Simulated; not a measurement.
**YTl (CsCl type): response to moved atoms and strain**

How does YTl (CsCl type) push back when it is distorted? Each run changes the relaxed cell in one way.

Computed with an electronic-structure code (DFT PBEsol, scalar-relativistic, plane waves, PAW, unless a step's input says otherwise).

## Step 1: The structure to begin with

The structure is cubic, space group Pm-3m (No. 221). Conventional cell: a = 3.735 Å, b = 3.735 Å, c = 3.735 Å, α = 90.00°, β = 90.00°, γ = 90.00°. Around Y (site symmetry m-3m) lie 8 Tl at 3.23 Å. Tl (site symmetry m-3m) has 8 Y at 3.23 Å as nearest neighbours.

As a file:

```cif
data_structure
_symmetry_space_group_name_H-M 'P 1'
_symmetry_Int_Tables_number 1
_cell_length_a 3.7348
_cell_length_b 3.7348
_cell_length_c 3.7348
_cell_angle_alpha 90.000
_cell_angle_beta 90.000
_cell_angle_gamma 90.000
_cell_volume 52.09
loop_
_atom_site_label
_atom_site_type_symbol
_atom_site_fract_x
_atom_site_fract_y
_atom_site_fract_z
_atom_site_occupancy
Y1 Y 0.00000 0.00000 0.00000 1
Tl1 Tl 0.50000 0.50000 0.50000 1
```

This cell comes from an earlier session at PBEsol: 26.047 Å³/atom at 0.00 GPa, on a 8×8×8 mesh.

The changes: atom 2 (Tl) moved 0.02 Å along y; strain e6 = +0.02, atoms carried along.

## Step 2: Atom 2 (Tl) moved 0.02 Å along y

Input file input.yaml:

```yaml
crystal:
  lattice:
    - [3.734772377, 0.0, 0.0]
    - [0.0, 3.734772377, 0.0]
    - [0.0, 0.0, 3.734772377]
  atoms:
    - { symbol: "Y", position: [0.0, 0.0, 0.0] }
    - { symbol: Tl, position: [0.5, 0.5053550787, 0.5] }
basis:
  ecutwfc: 420
  ecutrho_ratio: 4
kpoints:
  mp_grid: { grid: [8, 8, 8] }
hamiltonian:
  xc: pbesol
scf:
  occupations: { method: gaussian, width: 0.05 }
output:
  forces: true
  stress: true
  eigenvalues: true
```

What it wrote, cut to the lines that bear on the results:

```text
Warning: RAYON_NUM_THREADS=4 ignored (pool sized by the plan → 4); use --threads N
[...]
Pseudopotentials: kind: paw
Pseudopotential: Y, paw, valence charge 11, recommended cutoff 420 eV (normal), Y.paw
Pseudopotential: Tl, paw, valence charge 13, recommended cutoff 420 eV (normal), Tl.paw
Functional definition: PBEsol
[...]
Crystal: 2 atoms, lattice volume = 52.095 Å³
Basis set: ecut = 420 eV, 1021 PW (Γ), exchange–correlation on 50×50×50 points (8 copies of the dense FFT grid, shifted against one another)
Bands: 16, of which v1, the nominal top of the filled ones, is band 12 counted from 1 (11 counted from 0)
Symmetry: 8 space group operations
Space group: P4mm (ITA 99), of the structure as read, at distance tolerance 3.7e-5 Å
k-points: 75 of 512 (time reversal used)
[...]
SCF iter   1: F=—  HF=-15091.693117 eV  |F-HF|=—  |Δ(HF+E_count)|=         —  Δρ=3.31e-3  dr2=1.10e-2  ethr=1.77e-3  ⟨swp⟩=5.9  Hψ=5517  notcnv=0
[...]
SCF iter   6: F=-15091.688460 eV  HF=-15091.688460 eV  |F-HF|=1.19e-9  |Δ(HF+E_count)|=   4.70e-8  Δρ=3.18e-6  dr2=4.52e-9  ethr=3.95e-10  ⟨swp⟩=2.8  Hψ=4524  notcnv=0
[...]
SCF converged after 6 iterations
Free energy (F): -15091.688460 eV
[...]
E sigma→0 (E₀):  -15091.687204 eV
Entropy (-TS):   -0.002514 eV (-1.257 meV/atom)
Fermi energy:    12.126215 eV
[...]
--- Forces (eV/Å), atoms counted from 1 ---
  atom   1  Y      0.00000000     0.04636216     0.00000000
  atom   2  Tl     0.00000000    -0.04636097     0.00000000
[...]
--- Stress (GPa, compression-positive) ---
        0.008136      -0.000000       0.000000
       -0.000000       0.004802       0.000000
        0.000000       0.000000       0.008136
  P = ⅓ Tr σ = 0.0070 GPa (0.070 kbar)
--- Band table (eV; the first three rows and the last of 75) ---
  k-point 0: bands = ["-30.7418", "-10.6885", "-10.6885", "-10.6885", "0.4085", "0.4086", "0.6646", "0.6648", "0.6648", "3.0391", "12.0081", "12.0096", "15.2648", "15.2648", "15.2688", "15.7299"]
[...]
```

It took 2.5 s on 4 threads of an Arm CPU, shared host; peak memory 0.39 GiB.

Result: volume 26.047 Å³/atom, pressure 0.01 GPa, no gap.

Forces on the atoms, as numbers:

| atom | x (eV/Å) | y (eV/Å) | z (eV/Å) |
| --- | --- | --- | --- |
| Y1 | 0.000 | 0.046 | 0.000 |
| Tl2 | 0.000 | -0.046 | 0.000 |

## Step 3: Strain e6 = +0.02, atoms carried along

Input file input.yaml:

```yaml
crystal:
  lattice:
    - [3.734772377, 0.0373477238, 0.0]
    - [0.0373477238, 3.734772377, 0.0]
    - [0.0, 0.0, 3.734772377]
  atoms:
    - { symbol: "Y", position: [0.0, 0.0, 0.0] }
    - { symbol: Tl, position: [0.5, 0.5, 0.5] }
basis:
  ecutwfc: 420
  ecutrho_ratio: 4
kpoints:
  mp_grid: { grid: [8, 8, 8] }
hamiltonian:
  xc: pbesol
scf:
  occupations: { method: gaussian, width: 0.05 }
output:
  forces: true
  stress: true
  eigenvalues: true
```

What it wrote, cut to the lines that bear on the results:

```text
Warning: RAYON_NUM_THREADS=4 ignored (pool sized by the plan → 4); use --threads N
[...]
[... 4 set-up lines as earlier in the session ...]
[...]
Crystal: 2 atoms, lattice volume = 52.089 Å³
Basis set: ecut = 420 eV, 1021 PW (Γ), exchange–correlation on 50×50×50 points (8 copies of the dense FFT grid, shifted against one another)
Bands: 16, of which v1, the nominal top of the filled ones, is band 12 counted from 1 (11 counted from 0)
[... 1 set-up line as earlier in the session ...]
Space group: Cmmm (ITA 65), of the structure as read, at distance tolerance 3.7e-5 Å
k-points: 105 of 512
[...]
SCF iter   1: F=—  HF=-15091.691289 eV  |F-HF|=—  |Δ(HF+E_count)|=         —  Δρ=3.29e-3  dr2=1.08e-2  ethr=1.77e-3  ⟨swp⟩=5.9  Hψ=7783  notcnv=0
[...]
SCF iter   6: F=-15091.686701 eV  HF=-15091.686701 eV  |F-HF|=1.79e-9  |Δ(HF+E_count)|=   4.93e-8  Δρ=3.35e-6  dr2=5.30e-9  ethr=3.97e-10  ⟨swp⟩=2.3  Hψ=6311  notcnv=0
[...]
SCF converged after 6 iterations
Free energy (F): -15091.686701 eV
[...]
E sigma→0 (E₀):  -15091.685521 eV
Entropy (-TS):   -0.002360 eV (-1.180 meV/atom)
Fermi energy:    12.126271 eV
[...]
--- Forces (eV/Å), atoms counted from 1 ---
  atom   1  Y      0.00000000    -0.00000000     0.00000000
  atom   2  Tl     0.00000000     0.00000000     0.00000000
[...]
--- Stress (GPa, compression-positive) ---
        0.050389      -0.718275       0.000000
       -0.718275       0.050389       0.000000
        0.000000       0.000000      -0.008165
  P = ⅓ Tr σ = 0.0309 GPa (0.309 kbar)
--- Band table (eV; the first three rows and the last of 105) ---
  k-point 0: bands = ["-30.7405", "-10.6927", "-10.6868", "-10.6826", "0.4094", "0.4106", "0.6529", "0.6663", "0.6785", "3.0403", "12.0117", "12.0126", "15.2604", "15.2677", "15.2799", "15.7179"]
[...]
```

Run time: 2.1 s. Hardware: 4 threads of an Arm CPU, shared host; peak memory 0.39 GiB.

Result: volume 26.045 Å³/atom, pressure 0.03 GPa, metallic.

## Step 4: The distortions side by side

| change | change of free energy (meV/atom) | largest force (eV/Å) | largest change of stress (GPa) |
| --- | --- | --- | --- |
| atom 2 (Tl) moved 0.02 Å along y | 0.23 | 0.046 | 0.01 |
| strain e6 = +0.02, atoms carried along | 1.11 | 0.000 | 0.72 |

Moving atom 2 by 0.02 Å meets a restoring force of 0.046 eV/Å along the move, a force constant of about 2.3 eV/Å². The strain e6 = +0.02 changes that stress component by -0.72 GPa (compression positive), a ratio of 36 GPa; that is a secant over a finite strain with the atoms carried along, not the elastic constant. Not one of these changes lowers the energy. No spin–orbit coupling, a notable omission for heavy elements.
